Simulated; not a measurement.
**C3N4: a trial structure relaxed**

Where does this trial cell of C3N4 go when cell and atoms are let free?

Program: an electronic-structure code. Level of theory: DFT PBE, scalar-relativistic, plane waves, PAW. These are calculated values, not measurements.

### Step 1. The starting structure

Symmetry: Pm-3n, No. 223, cubic system. Conventional cell: a = 4.061 Å, b = 4.061 Å, c = 4.061 Å, α = 90.00°, β = 90.00°, γ = 90.00°. Around C (site symmetry -4m2) lie 4 N at 1.44 Å. Around N (site symmetry 32) lie 3 C at 1.44 Å.

Structure file:

```
C N
1.0
     4.06077    0.00000    0.00000
     0.00000    4.06077    0.00000
     0.00000    0.00000    4.06077
C N
6 8
Direct
  0.25000 0.00000 0.50000
  0.50000 0.75000 0.00000
  0.75000 0.00000 0.50000
  0.50000 0.25000 0.00000
  0.00000 0.50000 0.75000
  0.00000 0.50000 0.25000
  0.25000 0.25000 0.25000
  0.25000 0.75000 0.75000
  0.75000 0.75000 0.25000
  0.75000 0.25000 0.75000
  0.75000 0.75000 0.75000
  0.75000 0.25000 0.25000
  0.25000 0.25000 0.75000
  0.25000 0.75000 0.25000
```

A structure generator made this guess: 3-, 4-connected net, the two elements on its two kinds of vertex (Pm-3n, No. 223). Its size is a rough estimate.

### Step 2. The guess as it stands, on a coarse mesh

File input.yaml:

```yaml
crystal:
  lattice:
    - [4.06077282, 0.0, 0.0]
    - [0.0, 4.06077282, 0.0]
    - [0.0, 0.0, 4.06077282]
  atoms:
    - { symbol: C, position: [0.25, 0.0, 0.5] }
    - { symbol: C, position: [0.5, 0.75, 0.0] }
    - { symbol: C, position: [0.75, 0.0, 0.5] }
    - { symbol: C, position: [0.5, 0.25, 0.0] }
    - { symbol: C, position: [0.0, 0.5, 0.75] }
    - { symbol: C, position: [0.0, 0.5, 0.25] }
    - { symbol: "N", position: [0.25, 0.25, 0.25] }
    - { symbol: "N", position: [0.25, 0.75, 0.75] }
    - { symbol: "N", position: [0.75, 0.75, 0.25] }
    - { symbol: "N", position: [0.75, 0.25, 0.75] }
    - { symbol: "N", position: [0.75, 0.75, 0.75] }
    - { symbol: "N", position: [0.75, 0.25, 0.25] }
    - { symbol: "N", position: [0.25, 0.25, 0.75] }
    - { symbol: "N", position: [0.25, 0.75, 0.25] }
basis:
  ecutwfc: 420
kpoints:
  mp_grid: { grid: [4, 4, 4] }
hamiltonian:
  xc: pbe
scf:
  occupations: { method: gaussian, width: 0.1 }
  lower_state_search: "off"
output:
  forces: true
  stress: true
  eigenvalues: true
```

On the command line:

```sh
dft run input.yaml --threads 1 --pin off --max-ram 2560MiB --backend cpu --events-out ev --progress --plain --runs-dir out
```

Output, cut to the lines that bear on the results:

```text
[...]
SCF converged after 7 iterations
Free energy (F): -4535.162190 eV
[...]
E sigma→0 (E₀):  -4535.153079 eV
Entropy (-TS):   -0.018223 eV (-1.302 meV/atom)
Fermi energy:    16.830937 eV
[...]
--- Forces (eV/Å), atoms counted from 1 ---
  atom   1  C     -0.00000000    -0.00000000     0.00000000
  atom   2  C      0.00000000    -0.00000000     0.00000000
  atom   3  C      0.00000000     0.00000000     0.00000000
  atom   4  C     -0.00000000    -0.00000000     0.00000000
  atom   5  C     -0.00000000     0.00000000    -0.00000000
  atom   6  C     -0.00000000     0.00000000     0.00000000
  atom   7  N      0.00000000     0.00000000    -0.00000000
  atom   8  N     -0.00000000    -0.00000000    -0.00000000
[...]
--- Stress (GPa, compression-positive) ---
      150.633462      -0.000000      -0.000000
        0.000000     150.633462       0.000000
       -0.000000       0.000000     150.633462
  P = ⅓ Tr σ = 150.6335 GPa (1506.335 kbar)
--- Band table (eV; the first three rows and the last of 10) ---
[...]
```

It took 2.3 s on 1 thread of Arm Neoverse V1, shared host; peak memory 0.31 GiB.

The probe gives pressure 150.6 GPa, largest force 0.00 eV/Å, gap on this mesh none (metal). A cheap, loose relaxation comes first.

### Step 3. Spin check on a coarse mesh

File input.yaml:

```yaml
crystal:
  lattice:
    - [4.06077282, 0.0, 0.0]
    - [0.0, 4.06077282, 0.0]
    - [0.0, 0.0, 4.06077282]
  atoms:
    - { symbol: C, position: [0.25, 0.0, 0.5], spin: 1.0 }
    - { symbol: C, position: [0.5, 0.75, 0.0], spin: 1.0 }
    - { symbol: C, position: [0.75, 0.0, 0.5], spin: 1.0 }
    - { symbol: C, position: [0.5, 0.25, 0.0], spin: 1.0 }
    - { symbol: C, position: [0.0, 0.5, 0.75], spin: 1.0 }
    - { symbol: C, position: [0.0, 0.5, 0.25], spin: 1.0 }
    - { symbol: "N", position: [0.25, 0.25, 0.25], spin: 1.0 }
    - { symbol: "N", position: [0.25, 0.75, 0.75], spin: 1.0 }
    - { symbol: "N", position: [0.75, 0.75, 0.25], spin: 1.0 }
    - { symbol: "N", position: [0.75, 0.25, 0.75], spin: 1.0 }
    - { symbol: "N", position: [0.75, 0.75, 0.75], spin: 1.0 }
    - { symbol: "N", position: [0.75, 0.25, 0.25], spin: 1.0 }
    - { symbol: "N", position: [0.25, 0.25, 0.75], spin: 1.0 }
    - { symbol: "N", position: [0.25, 0.75, 0.25], spin: 1.0 }
basis:
  ecutwfc: 420
kpoints:
  mp_grid: { grid: [4, 4, 4] }
hamiltonian:
  xc: pbe
scf:
  occupations: { method: gaussian, width: 0.1 }
  lower_state_search: "off"
output:
  forces: true
  stress: true
  eigenvalues: true
  populations: true
magnetization:
  spin_polarized: true
```

On the command line:

```sh
dft run input.yaml --threads 1 --pin off --max-ram 2560MiB --backend cpu --events-out ev --progress --plain --runs-dir out
```

Output, cut to the lines that bear on the results:

```text
[...]
SCF converged after 15 iterations
Magnetization: 0.0000 μB (32.0000 up, 32.0000 down)
Absolute magnetization: 0.0000 μB (∫|ρ↑−ρ↓|, with the PAW one-centre terms)
Spin contamination: 0.0000 ħ² per cell (⟨S²⟩ above its minimum at these occupations)
[...]
Free energy (F): -4535.162190 eV
[...]
E sigma→0 (E₀):  -4535.153079 eV
Entropy (-TS):   -0.018223 eV (-1.302 meV/atom)
Fermi energy:    16.830939 eV
[...]
     1      C      3.8301     0.0000
     2      C      3.8301     0.0000
     3      C      3.8301     0.0000
     4      C      3.8301     0.0000
     5      C      3.8301     0.0000
     6      N      5.0722     0.0000
     7      N      5.0722     0.0000
     8      N      5.0722     0.0000
     9      N      5.0722     0.0000
    10      N      5.0722     0.0000
    11      N      5.0722     0.0000
    12      N      5.0722     0.0000
    13      N      5.0722     0.0000
  spilling = 0.006901 (of n_electrons = 64.000000)
```

Wall time 8.5 s (1 thread of Arm Neoverse V1, shared host); peak memory 0.34 GiB.

By site:

```
atom  Löwdin electrons
  C1              3.83
  C2              3.83
  C3              3.83
  C4              3.83
  C5              3.83
  C6              3.83
  N7              5.07
  N8              5.07
  N9              5.07
 N10              5.07
 N11              5.07
 N12              5.07
 N13              5.07
 N14              5.07
```

The Löwdin counts miss 0.44 of the 64 electrons, which the atomic orbitals do not span, so they are no charges.

The same cell is solved with trial moments on C and N. The largest site moment that stays is 0.00 μB and the cell's total 0.00 μB. The workflow keeps spin only above 0.25 μB on a site, so the next run goes without spin.

(Continued in part 2 of 3.)
